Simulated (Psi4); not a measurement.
# SCAN/def2-SVP run of CH5GaO (SMILES C[O][GaH2])

What is the vertical ionisation energy of CH5GaO at SCAN/def2-SVP? 

The results are computed with Psi4 1.11.

4 further runs of the same task are left out: 4 set aside as unsound or not needed. Runs told in other sessions of the task aren't counted.

**1. The system as given**

CH5GaO: 8 atoms, total charge 0, spin state singlet. SMILES: `C[O][GaH2]`. The coordinates come from a PBE0-D4/def2-TZVP relaxation.

Bond lengths: C1–O2 1.402 Å, O2–Ga3 1.782 Å, C1–H4 1.096 Å, C1–H5 1.099 Å, C1–H6 1.096 Å, Ga3–H7 1.565 Å, Ga3–H8 1.555 Å. Angles: C1–O2–Ga3 123.8°, O2–C1–H4 110.0°, O2–C1–H5 113.2°, O2–C1–H6 110.0°, O2–Ga3–H7 115.8°, O2–Ga3–H8 113.9°, H4–C1–H5 107.8°, H4–C1–H6 107.8°, H5–C1–H6 107.8°, H7–Ga3–H8 130.3°.

**2. A single-point energy at SCAN/def2-SVP**

Input file run.py:

```python
import psi4

psi4.set_memory('1600 MB')
psi4.set_num_threads(1)
psi4.set_output_file('psi4.out', False)

m = psi4.geometry("""
C     -1.16558307     1.83794763    -0.79916518
O     -1.33282384    -0.51684010     0.40345653
Ga     1.32885541    -2.46042341     1.09471834
H     -2.26804929     1.81791653    -2.55226410
H      0.78272456     2.37387396    -1.27858870
H     -1.94755174     3.31495757     0.42386557
H      3.95689753    -1.38479130     0.27004186
H      0.64571942    -4.98264087     2.43793567
units bohr
symmetry c1
""")

psi4.set_options(dict(puream=True, scf_type='pk', dft_radial_points=150, dft_spherical_points=974))

result, w = psi4.energy("scan/def2-SVP", molecule=m, return_wfn=True)
print(f'scan/def2-SVP energy: {result:.10f} Eh')
for k, v in sorted(psi4.core.scalar_variables().items()):
    print(f'{k:45s} {v:18.10f}')
```

Run with:

```
$ python run.py
```

psi4.out:

```text
[...]
  Running in c1 symmetry.
[...]
  Nuclear repulsion =  184.254938847410500
[...]
  Multiplicity = 1
[...]
  Nalpha       = 25
  Nbeta        = 25
[...]
    Number of basis functions: 85
[...]
   @RKS iter   1: -2039.10807456860084   -1.60215e+00   3.01043e-02 DIIS/ADIIS
[...]
   @RKS iter  10: -2040.96798990274192   -1.57794e-07   9.78133e-07 DIIS
[...]
    Orbital Energies [Eh]
    ---------------------
    Doubly Occupied:
       1A   -371.950755     2A    -45.763009     3A    -40.487550
       4A    -40.483429     5A    -40.483199     6A    -18.943571
       7A    -10.088784     8A     -5.455994     9A     -3.722830
      10A     -3.712404    11A     -3.710765    12A     -0.941214
      13A     -0.759588    14A     -0.755789    15A     -0.754121
      16A     -0.752916    17A     -0.749758    18A     -0.617173
      19A     -0.455151    20A     -0.402992    21A     -0.398455
      22A     -0.363792    23A     -0.289315    24A     -0.249324
      25A     -0.243340
[...]
  @RKS Final Energy: -2040.96798990274192
   => Energetics <=
    Nuclear Repulsion Energy =            184.2549388474105001
    One-Electron Energy =               -3208.6217852227891854
    Two-Electron Energy =                1074.4555613569045818
    DFT Exchange-Correlation Energy =     -91.0567048842677593
    Empirical Dispersion Energy =           0.0000000000000000
    VV10 Nonlocal Energy =                  0.0000000000000000
    Total Energy =                      -2040.9679899027419196
[...]
 Multipole Moments:
 ------------------------------------------------------------------------------------
     Multipole            Electronic (a.u.)      Nuclear  (a.u.)        Total (a.u.)
 ------------------------------------------------------------------------------------
 L = 1.  Multiply by 2.5417464519 to convert [e a0] to [Debye]
 Dipole X            :          3.8382860           -3.4724079            0.3658781
 Dipole Y            :         -7.3993593            7.5976662            0.1983070
 Dipole Z            :          3.3091853           -3.4483382           -0.1391529
 Magnitude           :                                                    0.4388120
[...]
```

Standard output:

```text
scan/def2-SVP energy: -2040.9679899027 Eh
CURRENT ENERGY                                  -2040.9679899027
CURRENT REFERENCE ENERGY                        -2040.9679899027
DD SOLVATION ENERGY                                 0.0000000000
DFT FUNCTIONAL TOTAL ENERGY                     -2040.9679899027
DFT TOTAL ENERGY                                -2040.9679899027
DFT VV10 ENERGY                                     0.0000000000
DFT XC ENERGY                                     -91.0567048843
GRID ELECTRONS ALPHA                               24.9999999602
GRID ELECTRONS BETA                                24.9999999602
GRID ELECTRONS TOTAL                               49.9999999203
NUCLEAR REPULSION ENERGY                          184.2549388474
ONE-ELECTRON ENERGY                             -3208.6217852228
PCM POLARIZATION ENERGY                             0.0000000000
PE ENERGY                                           0.0000000000
SCF ITERATION ENERGY                            -2040.9679899027
SCF ITERATIONS                                     10.0000000000
SCF TOTAL ENERGY                                -2040.9679899027
TWO-ELECTRON ENERGY                              1074.4555613569
XC GRID RADIAL POINTS                             150.0000000000
XC GRID SPHERICAL POINTS                          974.0000000000
XC GRID TOTAL POINTS                          1107632.0000000000
```

Wall time 46 s (1 thread of Intel Xeon 6975P-C (Granite Rapids), shared host); peak memory 1.2 GiB.

**3. The doublet cation at the same level**

Input file calc.py:

```python
import psi4

psi4.set_memory('1600 MB')
psi4.set_num_threads(1)
psi4.core.set_output_file('run.log', False)

molecule = psi4.geometry("""
1 2
C     -1.16558307     1.83794763    -0.79916518
O     -1.33282384    -0.51684010     0.40345653
Ga     1.32885541    -2.46042341     1.09471834
H     -2.26804929     1.81791653    -2.55226410
H      0.78272456     2.37387396    -1.27858870
H     -1.94755174     3.31495757     0.42386557
H      3.95689753    -1.38479130     0.27004186
H      0.64571942    -4.98264087     2.43793567
units bohr
symmetry c1
""")

options = {'basis': 'def2-SVP', 'reference': 'uks', 'puream': True, 'scf_type': 'pk', 'dft_radial_points': 150, 'dft_spherical_points': 974, 'maxiter': 100}
psi4.set_options(options)

e_tot = psi4.energy("scan", molecule=molecule)
print(f'total energy {e_tot:.8f} hartree = {e_tot * 27.211386:.5f} eV')
```

Run with:

```
$ python calc.py
```

run.log:

```text
[...]
  Running in c1 symmetry.
[...]
  Nuclear repulsion =  184.254938847410500
[...]
  Multiplicity = 2
[...]
  Nalpha       = 25
  Nbeta        = 24
[...]
    Number of basis functions: 85
[...]
   @UKS iter   1: -2038.84894179629487   -1.34302e+00   2.98254e-02 ADIIS/DIIS
[...]
   @UKS iter  31: -2040.60156753029537   -4.61475e-08   4.00096e-07 DIIS
[...]
   @S^2 Observed:                7.579957717E-01
[...]
    Orbital Energies [Eh]
    ---------------------
    Alpha Occupied:
       1A   -372.196807     2A    -46.008943     3A    -40.733346
       4A    -40.729886     5A    -40.728763     6A    -19.290189
       7A    -10.340252     8A     -5.701958     9A     -3.968402
      10A     -3.960412    11A     -3.954869    12A     -1.266958
      13A     -1.007073    14A     -1.003365    15A     -0.999541
      16A     -0.998239    17A     -0.996704    18A     -0.882739
      19A     -0.728619    20A     -0.697451    21A     -0.668679
      22A     -0.602168    23A     -0.564577    24A     -0.534264
      25A     -0.507827
    Alpha Virtual:
[...]
  @UKS Final Energy: -2040.60156753029537
   => Energetics <=
    Nuclear Repulsion Energy =            184.2549388474105001
    One-Electron Energy =               -3195.7802127168733932
    Two-Electron Energy =                1061.6534539123772447
    DFT Exchange-Correlation Energy =     -90.7297475732096501
    Empirical Dispersion Energy =           0.0000000000000000
    VV10 Nonlocal Energy =                  0.0000000000000000
    Total Energy =                      -2040.6015675302953696
  UHF NO Occupations:
  HONO-2 :   23  A 1.9995088
  HONO-1 :   24  A 1.9972725
[...]
 Multipole Moments:
 ------------------------------------------------------------------------------------
     Multipole            Electronic (a.u.)      Nuclear  (a.u.)        Total (a.u.)
 ------------------------------------------------------------------------------------
 L = 1.  Multiply by 2.5417464519 to convert [e a0] to [Debye]
 Dipole X            :          3.2934195           -3.4724079           -0.1789884
 Dipole Y            :         -6.3533451            7.5976662            1.2443212
 Dipole Z            :          2.9454462           -3.4483382           -0.5028920
 Magnitude           :                                                    1.3539839
[...]
```

The script printed:

```text
total energy -2040.60156753 hartree = -55527.59693 eV
```

It took 3.5 min on 1 thread of Intel Xeon 6975P-C (Granite Rapids), shared host; peak memory 1.2 GiB.

**4. Summary of results**

At SCAN/def2-SVP:

```
                                          quantity           value
                      singlet CH5GaO: total energy  -2040.96799 Eh
                     singlet CH5GaO: dipole moment          1.12 D
                       singlet CH5GaO: HOMO energy        -6.62 eV
                       singlet CH5GaO: LUMO energy        -1.66 eV
                     singlet CH5GaO: HOMO–LUMO gap         4.96 eV
                      doublet cation: total energy  -2040.60157 Eh
doublet cation: HOMO energy (highest over α and β)       -13.48 eV
 doublet cation: LUMO energy (lowest over α and β)       -13.11 eV
                              doublet cation: ⟨S²⟩           0.758
vertical ionisation energy (to the doublet cation)        9.971 eV
```

The vertical ionisation energy comes to 9.97 eV (230 kcal/mol). The negative HOMO energy of the first species, 6.62 eV, lies 3.35 eV below that difference.
